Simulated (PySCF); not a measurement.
# C₃H₅BOTe: NMR shieldings, spin-spin couplings, relativistic core levels, part 2 of 2

PySCF 2.14.0. Atoms count from 0.

## 7. NMR shieldings: PBE0/pcJ-1 Te:dyall-v2z, non-relativistic

What the job is given:

```
{"job": {"kind": "hnmr", "xc": "PBE0", "basis": {"default": "pcJ-1", "Te": "dyall-v2z"}, "rel": "nr"}, "charge": 0, "multiplicity": 1}
B      2.155119     0.504096    -0.304985
O      0.868618     0.652045     0.069794
C     -0.074511    -0.350065    -0.075525
C     -1.447463     0.113998    -0.453855
C     -2.308092    -0.356750     0.455869
Te    -0.930943    -1.259546     1.792609
H      2.884633     1.448050    -0.129586
H      2.521413    -0.542181    -0.799013
H      0.305620    -1.180455    -0.695715
H     -1.667734     0.700567    -1.353666
H     -3.398024    -0.307036     0.493681
```

With the program's defaults for keys left out, this is: PBE0/pcJ-1 Te:dyall-v2z GIAO NMR shielding, non-relativistic, Gaussian nuclei, gas phase.

Standard output:

```text
non-relativistic SCF
coarse grid: 46288 points
cycle   1  E = -6830.7640548867  dE = -2.176e+02  |g| = 8.011e+00  |ddm| = 3.791e+00
cycle   2  E = -6830.7449216478  dE =  1.913e-02  |g| = 2.446e+00  |ddm| = 1.436e+00
cycle   3  E = -6830.7309656802  dE =  1.396e-02  |g| = 1.477e+00  |ddm| = 1.910e+00
cycle   4  E = -6830.9767892407  dE = -2.458e-01  |g| = 4.722e-01  |ddm| = 1.415e+00
cycle   5  E = -6831.0231607623  dE = -4.637e-02  |g| = 1.239e-01  |ddm| = 5.414e-01
cycle   6  E = -6831.0264955427  dE = -3.335e-03  |g| = 5.216e-02  |ddm| = 1.542e-01
cycle   7  E = -6831.0271195170  dE = -6.240e-04  |g| = 1.189e-02  |ddm| = 4.536e-02
cycle   8  E = -6831.0271466805  dE = -2.716e-05  |g| = 3.797e-03  |ddm| = 1.291e-02
cycle   9  E = -6831.0271497906  dE = -3.110e-06  |g| = 8.623e-04  |ddm| = 2.965e-03
final grid: 96944 points
cycle  10  E = -6831.0273450459  dE =  1.817e-07  |g| = 1.432e-03  |ddm| = 2.901e-03
cycle  11  E = -6831.0273442675  dE =  7.784e-07  |g| = 2.280e-03  |ddm| = 3.961e-03
cycle  12  E = -6831.0273454493  dE = -1.182e-06  |g| = 2.358e-04  |ddm| = 2.588e-03
cycle  13  E = -6831.0273454611  dE = -1.182e-08  |g| = 8.626e-05  |ddm| = 2.934e-04
cycle  14  E = -6831.0273454624  dE = -1.287e-09  |g| = 4.529e-05  |ddm| = 1.025e-04
converged SCF energy = -6831.0273454624
check of the scalar solution
cycle   1  E = -6831.0273454624  dE = -6.831e+03  |FDS-SDF| = 4.529e-05
cycle   2  E = -6831.0273454618  dE =  5.957e-10  |FDS-SDF| = 6.890e-05
converged, E = -6831.0273454618

Field gradients (au) and densities at the nuclei (bohr^-3)
atom        Vxx        Vyy        Vzz        centre      nuclear mean
  0 B     -0.1290    -0.3025     0.4315         70.702         70.701
  1 O     -0.3639    -1.0429     1.4069        308.306        308.293
  2 C      0.0191     0.3032    -0.3222        125.262        125.260
  3 C      0.0051     0.1731    -0.1782        125.320        125.317
  4 C      0.0789     0.2226    -0.3015        125.403        125.400
  5 Te     2.1315     6.6779    -8.8094      98275.175      97925.064
  6 H     -0.0920    -0.1045     0.1965          0.458          0.458
  7 H     -0.0906    -0.0971     0.1877          0.457          0.457
  8 H     -0.1196    -0.1454     0.2650          0.472          0.472
  9 H     -0.1350    -0.1583     0.2933          0.465          0.465
 10 H     -0.1455    -0.1563     0.3017          0.464          0.464

Core orbital energies (eV)
atom   shell        mean    spread
  5 Te 1s       -30488.764   0.000
  5 Te 2s        -4586.193   0.000
  5 Te 3s         -919.986   0.000
  5 Te 4s         -158.984   0.000
  5 Te 5s          -17.039   0.000
  5 Te 2p        -4301.044   0.056
  5 Te 3p         -800.380   0.161
  5 Te 4p         -117.225   0.406
  5 Te 3d         -578.909   0.135
  5 Te 4d          -46.354   0.442

Shielding tensors (ppm)
atom      isotropic    diamagn.    paramagn.     s11        s22        s33       span
  0 B        50.80      194.10     -143.30      14.98      41.59      95.82      80.85
  1 O        75.95      392.75     -316.80    -135.37      40.86     322.36     457.73
  2 C       101.37      241.57     -140.20      68.59      85.22     150.30      81.72
  3 C        41.60      252.95     -211.35     -39.81      59.82     104.78     144.59
  4 C        36.77      258.86     -222.10     -79.89      30.35     159.84     239.74
  5 Te     1375.91     5365.23    -3989.32    -905.58    1944.88    3088.42    3993.99
  6 H        26.14       29.16       -3.02      25.37      25.52      27.53       2.16
  7 H        25.89       29.50       -3.61      23.57      25.78      28.31       4.74
  8 H        25.21       29.04       -3.83      19.97      26.05      29.63       9.65
  9 H        26.04       29.23       -3.20      22.76      23.07      32.28       9.52
 10 H        23.97       30.01       -6.04      22.83      23.86      25.21       2.38
```

Wall time 69 s (1 thread of Arm Neoverse V2, shared host); peak memory 1.4 GiB.

## 8. Spin-spin couplings: PBE0/pcJ-1 Te:dyall-v2z, non-relativistic

Settings changed since step 7:

```diff
@@ -1,2 +1,2 @@
-{"job": {"kind": "hnmr", "xc": "PBE0", "basis": {"default": "pcJ-1", "Te": "dyall-v2z"}, "rel": "nr"}, "charge": 0, "multiplicity": 1}
+{"job": {"kind": "hj", "xc": "PBE0", "basis": {"default": "pcJ-1", "Te": "dyall-v2z"}, "rel": "nr", "atoms": [5]}, "charge": 0, "multiplicity": 1}
 B      2.155119     0.504096    -0.304985
```

With the program's defaults for keys left out, this is: PBE0/pcJ-1 Te:dyall-v2z indirect spin-spin coupling, non-relativistic, Gaussian nuclei, gas phase.

Standard output:

```text
non-relativistic SCF
coarse grid: 46288 points
cycle   1  E = -6830.7640548867  dE = -2.176e+02  |g| = 8.011e+00  |ddm| = 3.791e+00
cycle   2  E = -6830.7449216478  dE =  1.913e-02  |g| = 2.446e+00  |ddm| = 1.436e+00
cycle   3  E = -6830.7309656802  dE =  1.396e-02  |g| = 1.477e+00  |ddm| = 1.910e+00
cycle   4  E = -6830.9767892407  dE = -2.458e-01  |g| = 4.722e-01  |ddm| = 1.415e+00
cycle   5  E = -6831.0231607623  dE = -4.637e-02  |g| = 1.239e-01  |ddm| = 5.414e-01
cycle   6  E = -6831.0264955427  dE = -3.335e-03  |g| = 5.216e-02  |ddm| = 1.542e-01
cycle   7  E = -6831.0271195170  dE = -6.240e-04  |g| = 1.189e-02  |ddm| = 4.536e-02
cycle   8  E = -6831.0271466805  dE = -2.716e-05  |g| = 3.797e-03  |ddm| = 1.291e-02
cycle   9  E = -6831.0271497906  dE = -3.110e-06  |g| = 8.623e-04  |ddm| = 2.965e-03
final grid: 96944 points
cycle  10  E = -6831.0273450459  dE =  1.817e-07  |g| = 1.432e-03  |ddm| = 2.901e-03
cycle  11  E = -6831.0273442675  dE =  7.784e-07  |g| = 2.280e-03  |ddm| = 3.961e-03
cycle  12  E = -6831.0273454493  dE = -1.182e-06  |g| = 2.358e-04  |ddm| = 2.588e-03
cycle  13  E = -6831.0273454611  dE = -1.182e-08  |g| = 8.626e-05  |ddm| = 2.934e-04
cycle  14  E = -6831.0273454624  dE = -1.287e-09  |g| = 4.529e-05  |ddm| = 1.025e-04
converged SCF energy = -6831.0273454624
two-component SCF
cycle   1  E = -6831.0273454623  dE = -6.831e+03  |FDS-SDF| = 4.529e-05
cycle   2  E = -6831.0273454616  dE =  6.257e-10  |FDS-SDF| = 6.890e-05
converged, E = -6831.0273454616

Indirect spin-spin couplings
  i        j     bonds      J/Hz   K/1e19 T2/J   anisotropy/Hz
  5 125Te   0  11B    3        2.91       -2.38        11.6
  5 125Te   1  17O    2       20.20       38.98       -32.5
  5 125Te   2  13C    1       30.41      -31.64      -312.7
  5 125Te   3  13C    2      -50.38       52.41        81.9
  5 125Te   4  13C    1      170.22     -177.11      -368.0
  5 125Te   6   1H    4       -1.56        0.41         5.1
  5 125Te   7   1H    4       -0.51        0.13         6.2
  5 125Te   8   1H    2      -29.30        7.67        53.3
  5 125Te   9   1H    3      -15.84        4.14      -113.7
  5 125Te  10   1H    2      -53.78       14.07       -42.8
```

Wall time 2.6 min (1 thread of Arm Neoverse V2, shared host); peak memory 1.3 GiB.

## 9. Shieldings side by side

| run | Te5 | C4 | C2 | C3 | O1 | H9 | B0 | time |
| --- | --- | --- | --- | --- | --- | --- | --- | --- |
| step 3, PBE0/pcJ-1 Te:dyall-v2z, spin–orbit | 2304.7 | 76.5 | 142.6 | 36.3 | 76.3 | 23.9 | 52.7 | 5 min |
| step 6, PBE0/pcJ-1 Te:dyall-v2z, spin-free | 1091.1 | 33.2 | 99.7 | 41.8 | 72.8 | 26.0 | 50.8 | 74 s |
| step 7, PBE0/pcJ-1 Te:dyall-v2z, non-relativistic | 1375.9 | 36.8 | 101.4 | 41.6 | 75.9 | 26.0 | 50.8 | 69 s |

## 10. Summary of results

This closing draws on all 2 parts.

| quantity | value |
| --- | --- |
| point group | C1 |
| rotational constants (main isotopes) | 4.00, 1.40, 1.08 GHz |
| energy from spin-orbit coupling (step 3, PBE0/pcJ-1 Te:dyall-v2z, spin–orbit) | -1.0877 Eh |
| shieldings (step 3, PBE0/pcJ-1 Te:dyall-v2z, spin–orbit) | B0 52.7, O1 76.3, C2 142.6, C3 36.3, C4 76.5, Te5 2304.7 ppm |
| energy from spin-orbit coupling (step 4, PBE0/pcJ-1 Te:dyall-v2z, spin–orbit) | -1.0877 Eh |
| largest reduced coupling (step 4, PBE0/pcJ-1 Te:dyall-v2z, spin–orbit) | Te5–C4: J = 214.0 Hz, K = -223·10¹⁹ T²/J |
| Te5 3d5/2 binding energy (step 5, PBE0/pcJ-1 Te:dyall-v2z, spin–orbit) | 577.2 eV, 3d3/2 587.9 eV |
| energy from spin-orbit coupling (step 5, PBE0/pcJ-1 Te:dyall-v2z, spin–orbit) | -1.0877 Eh |
| shieldings (step 6, PBE0/pcJ-1 Te:dyall-v2z, spin-free) | B0 50.8, O1 72.8, C2 99.7, C3 41.8, C4 33.2, Te5 1091.1 ppm |
| shieldings (step 7, PBE0/pcJ-1 Te:dyall-v2z, non-relativistic) | B0 50.8, O1 75.9, C2 101.4, C3 41.6, C4 36.8, Te5 1375.9 ppm |
| largest reduced coupling (step 8, PBE0/pcJ-1 Te:dyall-v2z, non-relativistic) | Te5–C4: J = 170.2 Hz, K = -177·10¹⁹ T²/J |

In words: The optimisation took 8 steps and gained 0.151 eV; among the close pairs (by a distance rule), B0–H7 changed most, from 1.161 to 1.214 Å. No frequency check was run at this level, so the end point may be a saddle. In step 3, Te5 has the widest tensor, 4341 ppm. Couplings to heavy atoms from non-relativistic runs lack large relativistic terms. Te5 moves most between the runs, by 1214 ppm; the labels say what changes from run to run.
